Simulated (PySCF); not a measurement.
# C₄H₁₂FSi₂ radical: open-shell or spin-flip excitations

Aim: compute the open-shell or spin-flip excitations of C₄H₁₂FSi₂ radical (`CC(C)(CF)[SiH][SiH3]`).

Programs: PySCF 2.14.0, with routines of our own; each step states its level. All values are computed. Atoms count from 0.

## 1. The system as given

19 atoms, charge 0, multiplicity 2; geometry from: GFN2-xTB.

## 2. Open-shell or spin-flip excitations: unrestricted TDA CAM-B3LYP/def2-SVP

The job: settings as JSON, then the geometry in Å.

```
{"job": {"kind": "uabs", "xc": "CAM-B3LYP", "basis": "def2-SVP", "nstates": 10, "tda": true}, "charge": 0, "multiplicity": 2}
C     -0.742135    -1.066268    -1.185748
C     -0.601649     0.165268    -0.293671
C     -1.621996     1.223207    -0.708145
C     -0.877940    -0.261936     1.143216
F     -0.515817     0.731540     2.029186
Si     1.201425     0.878779    -0.353392
Si     2.768517    -0.419638     0.688999
H     -0.006309    -1.825074    -0.925350
H     -0.596696    -0.793382    -2.228223
H     -1.734473    -1.507698    -1.085782
H     -1.412455     1.583556    -1.712968
H     -1.590786     2.070103    -0.026111
H     -2.631887     0.811157    -0.695428
H     -0.290007    -1.144700     1.417942
H     -1.941996    -0.460296     1.320470
H      1.060257     2.307535    -0.023851
H      2.809049    -0.547909     2.152497
H      2.623101    -1.798641     0.193581
H      4.091994     0.063649     0.285314
```

Method: unrestricted TDA CAM-B3LYP/def2-SVP, vertical, gas phase, core orbitals frozen in the response.

On the command line:

```console
$ OMP_NUM_THREADS=1 python excited_run.py task.json out
```

This one command runs all jobs of the session in turn.

The log of the run:

```text
coarse grid: 16120 points
cycle   1  E = -837.7379558550  dE =  5.017e-01  |g| = 3.804e-01  |ddm| = 2.913e+00
cycle   2  E = -837.7415337760  dE = -3.578e-03  |g| = 4.268e-01  |ddm| = 8.306e-01
cycle   3  E = -837.8015288029  dE = -6.000e-02  |g| = 3.756e-02  |ddm| = 4.349e-01
cycle   4  E = -837.8021855484  dE = -6.567e-04  |g| = 2.005e-02  |ddm| = 6.341e-02
cycle   5  E = -837.8024181705  dE = -2.326e-04  |g| = 4.884e-03  |ddm| = 2.876e-02
cycle   6  E = -837.8024398179  dE = -2.165e-05  |g| = 1.593e-03  |ddm| = 1.002e-02
cycle   7  E = -837.8024431988  dE = -3.381e-06  |g| = 7.663e-04  |ddm| = 4.171e-03
final grid: 144752 points
cycle   8  E = -837.9214576463  dE = -3.247e-05  |g| = 2.940e-03  |ddm| = 1.552e-02
cycle   9  E = -837.9214577511  dE = -1.047e-07  |g| = 3.148e-03  |ddm| = 5.933e-03
cycle  10  E = -837.9214617761  dE = -4.025e-06  |g| = 3.378e-04  |ddm| = 2.924e-03
cycle  11  E = -837.9214618240  dE = -4.794e-08  |g| = 1.276e-04  |ddm| = 4.955e-04
cycle  12  E = -837.9214618362  dE = -1.223e-08  |g| = 2.693e-05  |ddm| = 2.106e-04
cycle  13  E = -837.9214618379  dE = -1.677e-09  |g| = 1.441e-05  |ddm| = 9.109e-05
cycle  14  E = -837.9214618384  dE = -4.459e-10  |g| = 5.399e-06  |ddm| = 5.500e-05
converged SCF energy = -837.9214618384

Static polarisability (au): isotropic 95.470, principal 80.794 90.428 115.189

<S^2> of the reference = 0.7526 (exact 0.7500)

Excitations
state   eV       nm        f      <S^2>   main configurations
  1   3.9700    312.3   0.00676   0.782   Hb->Lb 0.95
  2   4.5225    274.1   0.00954   0.769   Ha->La 0.87
  3   4.7147    263.0   0.00188   0.783   H-1b->Lb 0.84
  4   5.5940    221.6   0.11629   0.780   Ha->L+1a 0.86
  5   5.8516    211.9   0.00228   0.785   Ha->L+2a 0.85
  6   6.0994    203.3   0.00029   0.790   H-2b->Lb 0.89
  7   6.4377    192.6   0.00244   0.819   H-3b->Lb 0.86
  8   6.4853    191.2   0.04082   0.955   H-4b->Lb 0.84
  9   6.5583    189.0   0.00703   2.073   Hb->L+1b 0.30, H-1a->La 0.20, Ha->L+4a 0.17
 10   6.6394    186.7   0.00258   0.849   H-5b->Lb 0.73, Ha->L+3a 0.10
```

It took 3.4 min on 1 thread of Intel Xeon at 2.50GHz, shared host; peak memory 0.72 GiB.

In short:

```tsv
quantity	value
⟨S²⟩	0.753
```

Löwdin spin populations:

C0 0.01; C1 0.01; C2 0.00; C3 0.01; F4 0.01; Si5 0.87; Si6 0.04; H7 0.00; H8 0.00; H9 0.00; H10 0.00; H11 0.00; H12 0.00; H13 0.00; H14 0.00; H15 0.01; H16 0.03; H17 0.00; H18 0.00

## 3. Open-shell or spin-flip excitations: unrestricted TDA PW91/Sadlej pVTZ

The job, as its differences from that of step 2:

```diff
@@ -1,2 +1,2 @@
-{"job": {"kind": "uabs", "xc": "CAM-B3LYP", "basis": "def2-SVP", "nstates": 10, "tda": true}, "charge": 0, "multiplicity": 2}
+{"job": {"kind": "uabs", "xc": "PW91", "basis": "Sadlej pVTZ", "nstates": 4, "tda": true}, "charge": 0, "multiplicity": 2}
 C     -0.742135    -1.066268    -1.185748
```

Level: unrestricted TDA PW91/Sadlej pVTZ, vertical, gas phase, core orbitals frozen in the response.

The log of the run:

```text
coarse grid: 16120 points
cycle   1  E = -838.2203091288  dE =  3.140e-01  |g| = 4.753e-01  |ddm| = 4.544e+01
cycle   2  E = -838.0115816838  dE =  2.087e-01  |g| = 8.258e-01  |ddm| = 1.196e+01
cycle   3  E = -838.3234338703  dE = -3.119e-01  |g| = 9.361e-02  |ddm| = 5.502e+00
cycle   4  E = -838.3265386169  dE = -3.105e-03  |g| = 4.909e-02  |ddm| = 1.107e+00
cycle   5  E = -838.3276265725  dE = -1.088e-03  |g| = 7.918e-03  |ddm| = 5.541e-01
cycle   6  E = -838.3276600254  dE = -3.345e-05  |g| = 2.615e-03  |ddm| = 1.150e-01
cycle   7  E = -838.3276633612  dE = -3.336e-06  |g| = 1.276e-03  |ddm| = 3.122e-02
final grid: 144752 points
cycle   8  E = -838.3416047996  dE = -9.036e-05  |g| = 6.499e-03  |ddm| = 1.182e+00
cycle   9  E = -838.3415699408  dE =  3.486e-05  |g| = 1.054e-02  |ddm| = 2.532e-01
cycle  10  E = -838.3416249671  dE = -5.503e-05  |g| = 1.554e-03  |ddm| = 1.093e-01
cycle  11  E = -838.3416260079  dE = -1.041e-06  |g| = 3.629e-04  |ddm| = 1.216e-02
cycle  12  E = -838.3416260597  dE = -5.178e-08  |g| = 5.892e-05  |ddm| = 3.143e-03
cycle  13  E = -838.3416260613  dE = -1.586e-09  |g| = 2.924e-05  |ddm| = 7.212e-04
cycle  14  E = -838.3416260617  dE = -4.279e-10  |g| = 8.129e-06  |ddm| = 3.193e-04
converged SCF energy = -838.3416260617

Static polarisability (au): isotropic 118.079, principal 102.914 110.053 141.270

<S^2> of the reference = 0.7531 (exact 0.7500)

Excitations
state   eV       nm        f      <S^2>   main configurations
  1   3.3763    367.2   0.00468   0.772   Hb->Lb 0.99
  2   3.9924    310.6   0.00836   0.763   Ha->La 0.97
  3   4.0805    303.8   0.00126   0.775   H-1b->Lb 0.96
  4   4.2430    292.2   0.02000   0.761   Ha->L+1a 0.99
```

Wall time 6.5 min (1 thread of Intel Xeon at 2.50GHz, shared host); peak memory 0.84 GiB.

Key values:

```tsv
quantity	value
⟨S²⟩	0.753
```

## 4. Open-shell or spin-flip excitations: unrestricted TDA wB97X-D/6-31+G*

The job, as its differences from that of step 3:

```diff
@@ -1,2 +1,2 @@
-{"job": {"kind": "uabs", "xc": "PW91", "basis": "Sadlej pVTZ", "nstates": 4, "tda": true}, "charge": 0, "multiplicity": 2}
+{"job": {"kind": "uabs", "xc": "wB97X-D", "basis": "6-31+G*", "nstates": 10, "tda": true, "scf": {"guess": "vsap", "fallback": true}}, "charge": 0, "multiplicity": 2}
 C     -0.742135    -1.066268    -1.185748
```

Level: unrestricted TDA wB97X-D/6-31+G*, vertical, gas phase, core orbitals frozen in the response.

The log of the run:

```text
final grid: 144752 points
cycle   1  E = -826.6139268608  dE =  9.446e+00  |g| = 3.254e+00  |ddm| = 2.467e+02
cycle   2  E = -791.1944327335  dE =  3.542e+01  |g| = 8.089e+00  |ddm| = 2.480e+02
cycle   3  E = -832.4655839248  dE = -4.127e+01  |g| = 2.935e+00  |ddm| = 2.610e+01
cycle   4  E = -837.8501406952  dE = -5.385e+00  |g| = 8.637e-01  |ddm| = 2.381e+01
cycle   5  E = -838.1853353921  dE = -3.352e-01  |g| = 3.791e-01  |ddm| = 3.206e+00
cycle   6  E = -838.2841612865  dE = -9.883e-02  |g| = 1.372e-01  |ddm| = 3.736e+00
cycle   7  E = -838.2963630142  dE = -1.220e-02  |g| = 6.633e-02  |ddm| = 1.051e+00
cycle   8  E = -838.2983651132  dE = -2.002e-03  |g| = 1.519e-02  |ddm| = 3.068e-01
cycle   9  E = -838.2985043650  dE = -1.393e-04  |g| = 6.568e-03  |ddm| = 9.389e-02
cycle  10  E = -838.2985439647  dE = -3.960e-05  |g| = 2.118e-03  |ddm| = 5.972e-02
cycle  11  E = -838.2985538193  dE = -9.855e-06  |g| = 7.718e-04  |ddm| = 3.156e-02
cycle  12  E = -838.2985557878  dE = -1.969e-06  |g| = 2.823e-04  |ddm| = 1.510e-02
cycle  13  E = -838.2985561078  dE = -3.200e-07  |g| = 9.577e-05  |ddm| = 6.278e-03
cycle  14  E = -838.2985561377  dE = -2.990e-08  |g| = 3.913e-05  |ddm| = 1.544e-03
cycle  15  E = -838.2985561420  dE = -4.221e-09  |g| = 1.614e-05  |ddm| = 4.786e-04
cycle  16  E = -838.2985561425  dE = -5.818e-10  |g| = 7.098e-06  |ddm| = 1.548e-04
converged SCF energy = -838.2985561425

Static polarisability (au): isotropic 102.250, principal 89.246 96.328 121.176

<S^2> of the reference = 0.7526 (exact 0.7500)

Excitations
state   eV       nm        f      <S^2>   main configurations
  1   3.7283    332.5   0.00629   0.776   Hb->Lb 0.96
  2   4.4231    280.3   0.01099   0.766   Ha->L+2a 0.42, Ha->La 0.34, H-1b->Lb 0.14
  3   4.5247    274.0   0.00415   0.776   H-1b->Lb 0.76
  4   5.2969    234.1   0.08804   0.767   Ha->La 0.38, Ha->L+2a 0.27
  5   5.5026    225.3   0.05661   0.767   Ha->L+1a 0.55, Ha->L+6a 0.15, Ha->L+3a 0.09
  6   5.6463    219.6   0.03655   0.773   Ha->L+6a 0.34, Ha->L+4a 0.14, Ha->L+9a 0.11, Ha->L+1a 0.11
  7   5.8049    213.6   0.00101   0.786   H-2b->Lb 0.89
  8   6.0927    203.5   0.01547   0.812   Ha->L+3a 0.20, H-3b->Lb 0.19, Ha->L+12a 0.10, Ha->L+6a 0.09
  9   6.1242    202.4   0.01111   0.789   H-3b->Lb 0.72
 10   6.2549    198.2   0.03882   0.854   H-4b->Lb 0.55, Ha->L+8a 0.17
```

Run time: 3.1 min. Hardware: 1 thread of Intel Xeon at 2.50GHz, shared host; peak memory 0.71 GiB.

Key values:

```tsv
quantity	value
⟨S²⟩	0.753
```

## 5. What came out

| quantity | value |
| --- | --- |
| lowest and brightest state of nearly pure spin, of 10 (step 2, unrestricted TDA CAM-B3LYP/def2-SVP) | 3.97 eV; 5.59 eV, f = 0.116 |
| lowest and brightest state of nearly pure spin, of 4 (step 3, unrestricted TDA PW91/Sadlej pVTZ) | 3.38 eV; 4.24 eV, f = 0.020 |
| lowest and brightest state of nearly pure spin, of 10 (step 4, unrestricted TDA wB97X-D/6-31+G*) | 3.73 eV; 5.30 eV, f = 0.088 |

States whose ⟨S²⟩ lies well above the reference's are mixtures of spin states, an artefact of the unrestricted response, and are left out of the summary. The lowest state of nearly pure spin runs from 3.38 to 3.97 eV over the runs.
